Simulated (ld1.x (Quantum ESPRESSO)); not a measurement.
# A TM potential for Ta, from input to tests

Task: generate the file, and judge it by its errors in other configurations, its logarithmic derivatives, its ghosts and its cutoff.

The numbers are computed with ld1.x (Quantum ESPRESSO) 7.5 (LDA (PW92), scalar-relativistic, spin-unpolarised reference atom).

### Step 1. The atom and the settings

The settings as typed:

| Quantity | Value |
| --- | --- |
| element | tantalum (Ta, Z = 73) |
| type | norm-conserving Troullier–Martins (Kleinman–Bylander form) |
| frozen core | [Kr] 4d10 4f14 |
| valence charge | 13 |
| reference configuration | 5s2 5p6 5d3 6s2 6p0 |
| partial waves | 5p (bound): rc 2.15 bohr; 5d (bound): rc 1.90 bohr; 5s (bound): rc 1.20 bohr |
| occupied shells without a wave | 6s |
| local potential | the s channel |
| core correction | a·sin(br)/r model core, default radius (core density twice the valence density) |

The outer shells as boxes (Hund's rule for the drawing; the calculation is spin-unpolarised):

```
[Kr] core
4d [↑↓][↑↓][↑↓][↑↓][↑↓]
4f [↑↓][↑↓][↑↓][↑↓][↑↓][↑↓][↑↓]
5s [↑↓]
5p [↑↓][↑↓][↑↓]
5d [↑ ][↑ ][↑ ][  ][  ]
6s [↑↓]
6p [  ][  ][  ]
```

The nodes and maxima of the atom's own shells, from an earlier all-electron run, set the scale for the radii.

All-electron outer shells of the reference configuration (LDA (PW92), scalar-relativistic, ld1.x):

```
shell  level (eV)  outermost node (bohr)  outermost maximum (bohr)
   4d     -222.00                   0.22                      0.46
   5s      -73.19                   0.54                      0.98
   5p      -39.56                   0.58                      1.13
   4f      -24.93                      –                      0.44
   6s       -5.61                   1.32                      2.74
   5d       -3.78                   0.65                      1.58
   6p       -1.48                   1.59                      3.89
```

### Step 2. The generation run

Ta.in

```
 &input
   title='Ta', zed=73., rel=1, dft='PW', iswitch=3,
   config='[Xe] 4f14 5d3 6s2 6p0',
   nld=3, rlderiv=2.35, eminld=-7.0, emaxld=5.0, deld=0.02
 /
 &inputp
   pseudotype=2, tm=.true., lloc=0,
   nlcc=.true.,
   file_pseudopw='Ta.UPF', file_wfcaegen='ae.wfc', file_wfcncgen='nc.wfc', file_beta='beta', file_chi='chi'
 /
3
5P  2  1   6.00   0.00  2.15  2.15  0.0
5D  3  2   3.00   0.00  1.90  1.90  0.0
5S  1  0   2.00   0.00  1.20  1.20  0.0
 &test
   configts(1)='5s2 5p6 5d3 6s2 6p0'
 /
```

Run with:

```console
ld1.x < Ta.in > Ta.out
```

What the program wrote to Ta.out (without the banner and most projector matrices):

```text
     Program LD1 v.7.5
     --------------------------- All-electron run ----------------------------

     Ta
     scalar relativistic calculation

     atomic number is 73.00
     dft =PW   lsd =0 sic =0 latt =0  beta=0.20 tr2=1.0E-14
     Exchange-correlation= PW
                           (   1   4   0   0   0   0   0)
     mesh =1273 r(mesh) = 100.43799 a.u. xmin = -7.00 dx = 0.01250
     1 Ry =  13.60569312 eV, c = 137.03599908

     n l     nl                  e(Ry)          e(Ha)          e(eV)
     1 0     1S 1( 2.00)     -4947.5398     -2473.7699    -67314.7087
     2 0     2S 1( 2.00)      -850.1241      -425.0620    -11566.5271
     2 1     2P 1( 6.00)      -745.2653      -372.6327    -10139.8511
     3 0     3S 1( 2.00)      -194.7097       -97.3548     -2649.1598
     3 1     3P 1( 6.00)      -163.5274       -81.7637     -2224.9032
     4 0     4S 1( 2.00)       -39.6482       -19.8241      -539.4406
     4 1     4P 1( 6.00)       -29.4148       -14.7074      -400.2083
     3 2     3D 1(10.00)      -127.0837       -63.5419     -1729.0623
     5 0     5S 1( 2.00)        -5.3797        -2.6898       -73.1939
     5 1     5P 1( 6.00)        -2.9078        -1.4539       -39.5624
     4 2     4D 1(10.00)       -16.3167        -8.1584      -222.0007
     4 3     4F 1(14.00)        -1.8323        -0.9161       -24.9291
     5 2     5D 1( 3.00)        -0.2780        -0.1390        -3.7826
     6 0     6S 1( 2.00)        -0.4125        -0.2063        -5.6128
     6 1     6P 1( 0.00)        -0.1086        -0.0543        -1.4776

     final scf error:  5.7E-15 reached in  28 iterations

     Etot =  -31190.686556 Ry,  -15595.343278 Ha, -424370.909575 eV

     Ekin =   34267.194789 Ry,   17133.597395 Ha,  466228.936487 eV
     Encl =  -77054.235845 Ry,  -38527.117922 Ha,-1048376.286730 eV
     Eh   =   12208.120285 Ry,    6104.060143 Ha,  166099.938211 eV
     Exc  =    -611.765786 Ry,    -305.882893 Ha,   -8323.497542 eV

     normalization and overlap integrals

     s(1S/1S) =  1.000000  <r> =   0.0187  <r2> =    0.0005  r(max) =   0.0116
     s(2S/2S) =  1.000000  <r> =   0.0790  <r2> =    0.0074  r(max) =   0.0670
     s(2P/2P) =  1.000000  <r> =   0.0706  <r2> =    0.0061  r(max) =   0.0549
     s(3S/3S) =  1.000000  <r> =   0.2050  <r2> =    0.0480  r(max) =   0.1891
     s(3P/3P) =  1.000000  <r> =   0.2050  <r2> =    0.0487  r(max) =   0.1868
     s(4S/4S) =  1.000000  <r> =   0.4590  <r2> =    0.2379  r(max) =   0.4315
     s(4P/4P) =  1.000000  <r> =   0.4880  <r2> =    0.2710  r(max) =   0.4480
     s(3D/3D) =  1.000000  <r> =   0.1857  <r2> =    0.0404  r(max) =   0.1510
     s(5S/5S) =  1.000000  <r> =   1.0994  <r2> =    1.3599  r(max) =   0.9847
     s(5P/5P) =  1.000000  <r> =   1.2942  <r2> =    1.9043  r(max) =   1.1298
     s(4D/4D) =  1.000000  <r> =   0.5233  <r2> =    0.3177  r(max) =   0.4593
     s(4F/4F) =  1.000000  <r> =   0.6394  <r2> =    0.5211  r(max) =   0.4424
     s(5D/5D) =  1.000000  <r> =   2.2470  <r2> =    6.2421  r(max) =   1.5833
     s(6S/6S) =  1.000000  <r> =   3.2789  <r2> =   12.2730  r(max) =   2.7443
     s(6P/6P) =  1.000000  <r> =   4.8466  <r2> =   27.4024  r(max) =   3.8944

     ------------------------ End of All-electron run ------------------------

     --------------------- Generating NC pseudopotential ---------------------

      Generating local pot.: lloc=0, matching radius rcloc =   1.2000

      Computing core charge for nlcc:

       r > 0.88 : true rho core
       r < 0.88 : rho core = a sin(br)/r    a=  33.10  b=   3.00

      Integrated core pseudo-charge :  15.54

      Wfc   5P  rcut= 2.137  Using Troullier-Martins method

      Wfc   5D  rcut= 1.886  Using Troullier-Martins method

     ------------------- End of pseudopotential generation -------------------

     [... the all-electron block is printed once more ...]


     Computing logarithmic derivative in   2.34740
     Computing logarithmic derivative in   2.34740
     Computing the partial wave expansion
       no projector for channel:   0
     R is outside the sphere for l=    1 j= 0.00
     R is outside the sphere for l=    2 j= 0.00

     ---------------------- Testing the pseudopotential ----------------------

     Ta
     scalar relativistic calculation

     atomic number is 73.00   valence charge is 13.00
     dft =PW   lsd =0 sic =0 latt =0  beta=0.20 tr2=1.0E-14
     mesh =1273 r(mesh) = 100.43799 xmin = -7.00 dx = 0.01250

     n l     nl             e AE (Ry)        e PS (Ry)    De AE-PS (Ry)
     1 0     5S   1( 2.00)       -5.37965       -5.37972        0.00007
     2 1     5P   1( 6.00)       -2.90778       -2.90778       -0.00000
     3 2     5D   1( 3.00)       -0.27802       -0.27801       -0.00000
     2 0     6S   1( 2.00)       -0.41253       -0.41966        0.00713  !
     3 1     6P   1( 0.00)       -0.10860       -0.11150        0.00290

     eps = 7.4E-15  iter = 14

     Etot =  -31190.686556 Ry,  -15595.343278 Ha, -424370.909575 eV
     Etotps =  -148.959259 Ry,     -74.479629 Ha,   -2026.693965 eV

     Ekin =      35.288595 Ry,      17.644297 Ha,     480.125792 eV
     Encl =    -226.931498 Ry,    -113.465749 Ha,   -3087.560316 eV
     Ehrt =      90.675736 Ry,      45.337868 Ha,    1233.706238 eV
     Ecxc =     -49.399474 Ry,     -24.699737 Ha,    -672.114080 eV
     (Ecc =     -30.646039 Ry,     -15.323019 Ha,    -416.960595 eV)
     Epseu=       1.407382 Ry,       0.703691 Ha,      19.148401 eV

     ---------------------- End of pseudopotential test ----------------------
```

It took 1.9 s on 1 thread of Neoverse-V2, shared host. (Generation and the later configuration tests together.)

Partial waves on a coarse radial grid (AE all-electron, PS pseudo):

```
r (bohr)    5d AE   5d PS
   0.108   0.1967  0.0014
   0.215   0.0011  0.0107
   0.322  -0.2506  0.0343
   0.430  -0.2927  0.0766
   0.538  -0.1794  0.1380
   0.645  -0.0070  0.2149
   0.752   0.1692  0.3021
   0.860   0.3254  0.3932
   0.968   0.4513  0.4796
   1.075   0.5461  0.5546
   1.182   0.6142  0.6148
   1.290   0.6604  0.6590
   1.398   0.6883  0.6872
   1.505   0.7018  0.7013
   1.612   0.7043  0.7042
   1.720   0.6986  0.6986
   1.828   0.6867  0.6867
   1.935   0.6704  0.6704
   2.042   0.6510  0.6510
   2.150   0.6293  0.6293
   2.258   0.6062  0.6062
   2.365   0.5826  0.5826
   2.472   0.5586  0.5586
   2.580   0.5344  0.5344
   2.688   0.5104  0.5104
   2.795   0.4871  0.4871
```

(Part 1 of 2 ends here.)
